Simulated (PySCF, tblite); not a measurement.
**C6H8BrNSi: geometry, infrared bands and NMR shifts**

What infrared bands and NMR shifts should C6H8BrNSi (`C=C[SiH2]C/C(C#N)=C\Br`) show?

Programs: tblite 0.8.0 and PySCF 2.14.0, with density-fitted response routines of our own. Each step states its level of theory. These are calculated values for one molecule in the gas phase, unless marked as measured. Atoms are numbered from 0 throughout.

## 1. The molecule as given

17 atoms, charge 0, multiplicity 1; geometry from: force field or distance geometry start.

Bonds of the start (Å): C0–C1 1.35, C1–Si2 1.82, Si2–C3 1.89, C3–C4 1.53, C4–C5 1.43, C5–N6 1.15, C4–C7 1.34, C7–Br8 1.85, C0–H9 1.09, C0–H10 1.08, C1–H11 1.08, Si2–H12 1.48, Si2–H13 1.49, C3–H14 1.10, C3–H15 1.08, C7–H16 1.09.

## 2. Relaxing the molecule with GFN2-xTB

What the job is given:

```
{"job": {"kind": "relax", "xc": "GFN2-xTB", "basis": "xTB"}, "charge": 0, "multiplicity": 1}
C      2.288500    -0.678900     0.945600
C      1.947500     0.352600     0.138200
Si     0.888000     0.256100    -1.339300
C     -0.904000     0.725500    -0.951400
C     -1.559800    -0.130600     0.138200
C     -2.022600    -1.434300    -0.242700
N     -2.387300    -2.487400    -0.543500
C     -1.769700     0.271500     1.401900
Br    -1.296600     1.885300     2.166700
H      1.926700    -1.692100     0.777300
H      2.923200    -0.521800     1.804800
H      2.330400     1.338200     0.363400
H      0.914700    -1.114700    -1.886300
H      1.407500     1.191000    -2.373400
H     -0.932300     1.790000    -0.680100
H     -1.496200     0.639200    -1.852700
H     -2.264900    -0.377600     2.123400
```

Launch:

```bash
> OMP_NUM_THREADS=1 python probes_run.py task.json out
```

One launch serves the whole session: the jobs run in the order shown.

Standard output:

```text
step      E/eV     max force
  0    -695.06967    2.411
  1    -695.15917    2.164
  2    -695.18648    2.384
  3    -695.20746    1.345
  4    -695.22821    0.415
  5    -695.23925    0.274
  6    -695.25166    0.374
  7    -695.25451    0.144
  8    -695.25612    0.104
  9    -695.25784    0.169
 10    -695.26016    0.209
 11    -695.26179    0.119
 12    -695.26297    0.089
 13    -695.26411    0.115
 14    -695.26549    0.165
 15    -695.26701    0.134
 16    -695.26849    0.096
 17    -695.26979    0.089
 18    -695.27092    0.111
 19    -695.27194    0.096
 20    -695.27289    0.075
 21    -695.27387    0.083
 22    -695.27503    0.098
 23    -695.27636    0.097
 24    -695.27767    0.081
 25    -695.27879    0.090
 26    -695.27971    0.074
 27    -695.28062    0.078
 28    -695.28166    0.082
 29    -695.28272    0.097
 30    -695.28365    0.098
 31    -695.28441    0.072
 32    -695.28508    0.074
 33    -695.28569    0.064
 34    -695.28623    0.057
 35    -695.28666    0.049
 36    -695.28703    0.050
 37    -695.28741    0.056
 38    -695.28788    0.063
 39    -695.28841    0.062
 40    -695.28893    0.070
 41    -695.28941    0.063
 42    -695.28984    0.054
 43    -695.29028    0.049
 44    -695.29077    0.051
 45    -695.29127    0.060
 46    -695.29173    0.048
 47    -695.29216    0.063
 48    -695.29263    0.062
 49    -695.29315    0.079
 50    -695.29366    0.071
 51    -695.29402    0.036
 52    -695.29424    0.034
 53    -695.29444    0.042
 54    -695.29466    0.052
 55    -695.29489    0.042
 56    -695.29504    0.022
 57    -695.29513    0.021
 58    -695.29521    0.025
 59    -695.29533    0.035
 60    -695.29549    0.037
 61    -695.29567    0.032
 62    -695.29582    0.030
 63    -695.29594    0.029
 64    -695.29606    0.029
 65    -695.29617    0.026
 66    -695.29625    0.023
 67    -695.29633    0.027
 68    -695.29642    0.038
 69    -695.29653    0.042
 70    -695.29665    0.034
 71    -695.29674    0.026
 72    -695.29681    0.028
 73    -695.29691    0.034
 74    -695.29705    0.040
 75    -695.29721    0.035
 76    -695.29733    0.023
 77    -695.29740    0.017
 78    -695.29745    0.020
 79    -695.29752    0.026
 80    -695.29759    0.023
 81    -695.29763    0.015
 82    -695.29765    0.010
```

Along the way: (not every step is listed)

| step | energy from step 0 (eV) | largest force (eV/Å) |
| --- | --- | --- |
| 0 | 0.0000 | 2.4113 |
| 1 | -0.0895 | 2.1643 |
| 2 | -0.1168 | 2.3838 |
| 3 | -0.1378 | 1.3446 |
| 4 | -0.1585 | 0.4155 |
| 5 | -0.1696 | 0.2738 |
| 6 | -0.1820 | 0.3735 |
| 7 | -0.1848 | 0.1441 |
| 8 | -0.1865 | 0.1038 |
| 14 | -0.1958 | 0.1647 |
| 20 | -0.2032 | 0.0750 |
| 26 | -0.2100 | 0.0737 |
| 32 | -0.2154 | 0.0742 |
| 38 | -0.2182 | 0.0627 |
| 44 | -0.2211 | 0.0512 |
| 50 | -0.2240 | 0.0707 |
| 56 | -0.2254 | 0.0217 |
| 62 | -0.2262 | 0.0300 |
| 68 | -0.2268 | 0.0383 |
| 74 | -0.2274 | 0.0400 |
| 77 | -0.2277 | 0.0167 |
| 78 | -0.2278 | 0.0198 |
| 79 | -0.2278 | 0.0256 |
| 80 | -0.2279 | 0.0229 |
| 81 | -0.2280 | 0.0146 |
| 82 | -0.2280 | 0.0096 |

Close pairs (by a distance rule), those that changed most:

| bond | before (Å) | after (Å) | change (Å) |
| --- | --- | --- | --- |
| C1–Si2 | 1.821 | 1.882 | +0.061 |
| C3–C4 | 1.533 | 1.482 | -0.051 |
| Si2–C3 | 1.893 | 1.932 | +0.040 |
| C7–Br8 | 1.847 | 1.883 | +0.035 |
| C0–C1 | 1.354 | 1.325 | -0.028 |
| Si2–H13 | 1.488 | 1.465 | -0.023 |
| C4–C5 | 1.435 | 1.415 | -0.020 |
| Si2–H12 | 1.476 | 1.464 | -0.012 |

The final coordinates are the input of the step that follows.

## 3. Vibrational analysis with GFN2-xTB

What the job is given:

```
{"job": {"kind": "ir", "xc": "GFN2-xTB", "basis": "xTB"}, "charge": 0, "multiplicity": 1}
C      2.165827    -0.623113     1.014511
C      1.826553     0.390087     0.230836
Si     0.867779     0.220583    -1.379217
C     -0.960053     0.725021    -1.007435
C     -1.510536    -0.109493     0.086608
C     -2.023667    -1.371873    -0.293758
N     -2.438740    -2.383054    -0.639184
C     -1.524909     0.194056     1.389705
Br    -0.877604     1.824607     2.072543
H      1.930195    -1.644335     0.758749
H      2.693643    -0.482537     1.945614
H      2.095094     1.391403     0.548046
H      0.856945    -1.167650    -1.844843
H      1.359345     1.151038    -2.398296
H     -1.001078     1.778048    -0.729735
H     -1.551940     0.585888    -1.911641
H     -1.913850    -0.466646     2.147585
```

Standard output:

```text
mode    cm-1     km/mol
  1      20.2      0.29
  2      32.5      0.04
  3      60.9      0.14
  4      99.7      4.68
  5     129.6      8.22
  6     142.1      5.96
  7     188.7      2.96
  8     229.3      1.46
  9     284.0      0.44
 10     356.2      3.26
 11     367.2      0.78
 12     467.0     32.08
 13     502.7     25.29
 14     525.1     14.97
 15     565.2     34.68
 16     572.1      9.55
 17     667.7     43.05
 18     689.2    121.10
 19     713.4     13.81
 20     732.8     96.47
 21     754.5    150.81
 22     759.1    109.88
 23     799.8    150.62
 24     880.0     27.39
 25     925.2     14.27
 26    1010.1      6.97
 27    1028.5     20.74
 28    1088.8      7.05
 29    1178.9     41.06
 30    1192.9     38.63
 31    1273.0      0.54
 32    1283.5     84.61
 33    1419.0      3.79
 34    1455.5      6.66
 35    1610.3     83.01
 36    1663.4     13.00
 37    2255.5    308.92
 38    2262.9    232.68
 39    2370.6    245.98
 40    2994.8     25.96
 41    2999.5     12.31
 42    3027.5     26.79
 43    3076.8     19.15
 44    3091.1      6.70
 45    3097.8     33.31
```

The strongest bands and the atoms that carry them (share of the mass-weighted mode):

| cm⁻¹ | km/mol | atoms |
| --- | --- | --- |
| 689 | 121.1 | H12 28 %, C1 22 %, H13 20 % |
| 733 | 96.5 | Si2 19 %, H16 19 %, C7 15 %, C1 11 % |
| 754 | 150.8 | H12 37 %, H13 22 %, H16 14 % |
| 759 | 109.9 | H16 39 %, H13 20 %, H12 13 % |
| 800 | 150.6 | C3 21 %, H15 20 %, Si2 16 %, H14 14 % |
| 2256 | 308.9 | H13 97 % |
| 2263 | 232.7 | H12 97 % |
| 2371 | 246.0 | C5 60 %, N6 39 % |

## 4. NMR shieldings: PBE0/pcSseg-1

Same as in step 3 but for these lines:

```diff
@@ -1,2 +1,2 @@
-{"job": {"kind": "ir", "xc": "GFN2-xTB", "basis": "xTB"}, "charge": 0, "multiplicity": 1}
+{"job": {"kind": "nmr", "xc": "PBE0", "basis": "pcSseg-1"}, "charge": 0, "multiplicity": 1}
 C      2.165827    -0.623113     1.014511
```

Level: GIAO PBE0/pcSseg-1 NMR shielding, non-relativistic, gas phase.

Standard output:

```text
coarse grid: 69720 points
cycle   1  E = -3150.6289251004  dE = -1.104e-01  |g| = 8.510e-01  |ddm| = 4.057e+00
cycle   2  E = -3150.4891965932  dE =  1.397e-01  |g| = 1.004e+00  |ddm| = 1.319e+00
cycle   3  E = -3150.6543873462  dE = -1.652e-01  |g| = 4.858e-01  |ddm| = 1.151e+00
cycle   4  E = -3150.7033701121  dE = -4.898e-02  |g| = 9.054e-02  |ddm| = 3.751e-01
cycle   5  E = -3150.7048876813  dE = -1.518e-03  |g| = 3.125e-02  |ddm| = 1.099e-01
cycle   6  E = -3150.7051133580  dE = -2.257e-04  |g| = 1.114e-02  |ddm| = 3.596e-02
cycle   7  E = -3150.7051442313  dE = -3.087e-05  |g| = 2.491e-03  |ddm| = 1.145e-02
cycle   8  E = -3150.7051457608  dE = -1.529e-06  |g| = 7.967e-04  |ddm| = 3.330e-03
final grid: 146216 points
cycle   9  E = -3150.7051733927  dE =  1.266e-07  |g| = 1.168e-03  |ddm| = 2.661e-03
cycle  10  E = -3150.7051728419  dE =  5.509e-07  |g| = 1.962e-03  |ddm| = 2.520e-03
cycle  11  E = -3150.7051736924  dE = -8.505e-07  |g| = 3.451e-04  |ddm| = 1.557e-03
cycle  12  E = -3150.7051737201  dE = -2.763e-08  |g| = 4.630e-05  |ddm| = 3.157e-04
cycle  13  E = -3150.7051737205  dE = -4.625e-10  |g| = 7.412e-06  |ddm| = 4.181e-05
converged SCF energy = -3150.7051737205

GIAO shielding tensors (ppm)
atom      isotropic    diamagn.    paramagn.     s11        s22        s33       span
  0 C       40.298     254.168    -213.870    -87.617     43.750    164.761    252.378
  1 C       48.821     261.747    -212.926    -69.166     33.537    182.091    251.257
  2 Si     389.836     880.783    -490.947    359.541    386.489    423.476     63.935
  3 C      163.272     250.982     -87.710    145.515    164.570    179.730     34.215
  4 C       61.917     260.177    -198.259    -51.566     84.775    152.543    204.109
  5 C       64.856     259.482    -194.626    -55.958    -44.312    294.839    350.797
  6 N      -50.713     340.888    -391.601   -200.636   -179.608    228.104    428.740
  7 C       40.842     248.405    -207.564    -61.417     57.617    126.325    187.742
  8 Br    2032.114    3124.087   -1091.972   1435.383   2114.112   2546.848   1111.465
  9 H       25.488      32.397      -6.908     21.014     25.297     30.154      9.141
 10 H       25.218      29.381      -4.163     21.258     25.084     29.312      8.054
 11 H       25.272      31.589      -6.317     22.224     25.535     28.058      5.834
 12 H       27.270      30.418      -3.147     23.989     25.666     32.156      8.167
 13 H       27.087      28.941      -1.854     24.030     24.506     32.726      8.695
 14 H       29.218      30.861      -1.643     24.150     30.381     33.124      8.974
 15 H       29.827      29.674       0.153     25.310     27.790     36.381     11.071
 16 H       24.666      29.926      -5.260     20.102     25.521     28.376      8.274
```

Wall time 71 s (1 thread of Arm Neoverse V1, shared host); peak memory 0.99 GiB.

The references, computed at this level on geometries of the same kind, shield at (ppm): 1H TMS 31.72, 13C TMS 186.9, 29Si TMS 349.2, 15N NH3 267.7, 79Br HBr 2622. Their shielding less the atom's gives the shift. The references are single molecules in the gas phase, so shifts against H2O, NH3, PH3, H3PO4 or CFCl3 are not on the usual liquid scales and can be off by tens of ppm. Atoms listed in one row are averaged.

| atoms | environment | σ (ppm) | δ (ppm) | δ scaled to CDCl3 |
| --- | --- | --- | --- | --- |
| C0 | terminal =CH2 carbon | 40.3 | 146.6 | 141.2 |
| C7 | alkene CH | 40.8 | 146.1 | 125.8 |
| C1 | alkene CH | 48.8 | 138.1 | 132.9 |
| C4 | fully substituted alkene carbon | 61.9 | 125.0 | 120.1 |
| C5 | nitrile carbon | 64.9 | 122.1 | 117.2 |
| C3 | allylic sp3 CH2 bonded to Si | 163.3 | 23.7 | 21.2 |
| H16 | hydrogen on an alkene CH | 24.67 | 7.05 | 6.75 |
| H10 | hydrogen on a terminal =CH2 carbon | 25.22 | 6.50 | 6.23 |
| H11 | hydrogen on an alkene CH | 25.27 | 6.44 | 6.18 |
| H9 | hydrogen on a terminal =CH2 carbon | 25.49 | 6.23 | 5.98 |
| H12, H13 | hydrogen on a silicon bonded to 2 C | 27.18 | 4.54 | – |
| H14, H15 | hydrogen on an allylic sp3 CH2 bonded to Si | 29.52 | 2.19 | 2.17 |
| Si2 | silicon bonded to 2 C, 2 H | 389.8 | -40.7 | – |
| N6 | nitrile nitrogen | -50.7 | 318.4 | – |
| Br8 | bromine bonded to C | 2032 | 590 | – |

The scaled column applies a straight-line fit of computed shieldings to shifts measured in CDCl3, with any fitted terms for Cl, Br or S neighbours (root-mean-square error 0.16 ppm for H, 1.9 ppm for C).

The run also stored atomic charges by several schemes (e):

| atoms | Mulliken | IAO | Hirshfeld | ESP fit |
| --- | --- | --- | --- | --- |
| C0 | -0.14 | -0.27 | -0.08 | -0.27 |
| C1 | -0.49 | -0.42 | -0.14 | -0.35 |
| Si2 | 0.71 | 0.76 | 0.35 | 0.48 |
| C3 | -0.39 | -0.53 | -0.16 | -0.33 |
| C4 | -0.27 | -0.03 | 0.01 | 0.13 |
| C5 | 0.16 | 0.14 | 0.08 | 0.39 |
| N6 | -0.24 | -0.24 | -0.21 | -0.47 |
| C7 | -0.01 | -0.21 | -0.03 | -0.47 |
| Br8 | -0.07 | 0.05 | 0.04 | 0.05 |

Mayer bond orders: C0–C1 1.98, C1–Si2 0.91, Si2–C3 0.84, C3–C4 1.05, C4–C5 1.03, C5–N6 3.01, C4–C7 1.72, C7–Br8 1.09.

Orbitals, density, ELF and potential are computed afterwards from the orbital file.

Frontier orbitals at PBE0/pcSseg-1, with the share of their density that lies nearest to each atom:

| orbital | energy (eV) | lies on |
| --- | --- | --- |
| HOMO | -7.44 | Br8 29 %; C4, C7 about 18 % each; N6 9 % |
| LUMO | -1.62 | C7 30 %; C4 21 %; N6 15 % |

ELF in a plane through or near 4 of the atoms.

Ten even steps from '0' (0.00) to '9' (1.00):
```
0000000000000000000000000000
0000000000000000000000000000
0000000000000000000000000000
0000000000000000156300000000
0000000000000000699930000000
0000035300000004999950000000
0000399831000136789720000000
0000278634510147435410000000
0000001257750027877631000000
0000012542562005482641000000
0000124616484125886420000000
0000023568972587554100000000
0000001246437168699940000000
0000000013511135599991000000
0000000048999620069950000000
0000000179999720000000000000
0000000058999510000000000000
0000000001343000000000000000
0000000000000000000000000000
0000000000000000000000000000
```
The map spans 11.0 Å across and 10.6 Å up, centred on the molecule. Atoms in the plane (x, y in Å): C1 (-1.9, -0.1), Si2 (-0.6, -1.5), C4 (1.5, 0.3), H16 (1.6, 2.5).

On the surface of density 0.002 e/bohr³ the electrostatic potential runs from -1.67 V near N6 to 1.31 V near H16.

## 5. Outcome

| quantity | value |
| --- | --- |
| strongest single infrared mode (GFN2-xTB) | 2256 cm⁻¹, 309 km/mol |
| zero-point energy (GFN2-xTB) | 72.7 kcal/mol |
| 13C shifts against TMS (PBE0/pcSseg-1) | 146.6, 146.1, 138.1, 125.0, 122.1, 23.7 ppm |
| 1H shifts against TMS (PBE0/pcSseg-1, means over atoms taken as alike) | 7.05, 6.50, 6.44, 6.23, 4.54, 2.19 ppm |
| 29Si shifts against TMS (PBE0/pcSseg-1) | -40.7 ppm |
| 15N shifts against NH3 (PBE0/pcSseg-1) | 318.4 ppm |
| 79Br shifts against HBr (PBE0/pcSseg-1) | 590 ppm |
| surface potential, least and greatest | -1.67 V and 1.31 V |

What this shows: The optimisation took 82 steps and gained 0.228 eV; among the close pairs (by a distance rule), C1–Si2 changed most, from 1.821 to 1.882 Å. All 45 modes are real, so the xTB geometry is a minimum. The strongest single mode, at 2256 cm⁻¹, moves mainly H13. Unscaled tight-binding wavenumbers are off by several per cent, some by more. Its intensities can rank the bands wrongly. C7 stands next to heavy halogen, whose spin-orbit shielding this run leaves out, so the computed shift lies too far downfield, most of all for carbon beside Br or I. The most deshielded carbon is C0 (terminal =CH2 carbon), at 146.6 ppm: the olefinic region. At PBE0/pcSseg-1: The largest span, 1111 ppm, is at Br8, where the paramagnetic term is -1092 ppm. By nearest atom (PBE0/pcSseg-1), the HOMO sits on Br8 29 %; C4, C7 about 18 % each and the LUMO on C7 30 %; C4 21 %. Spin-orbit coupling is left out, which matters for shieldings and couplings at and beside the heavy atoms.
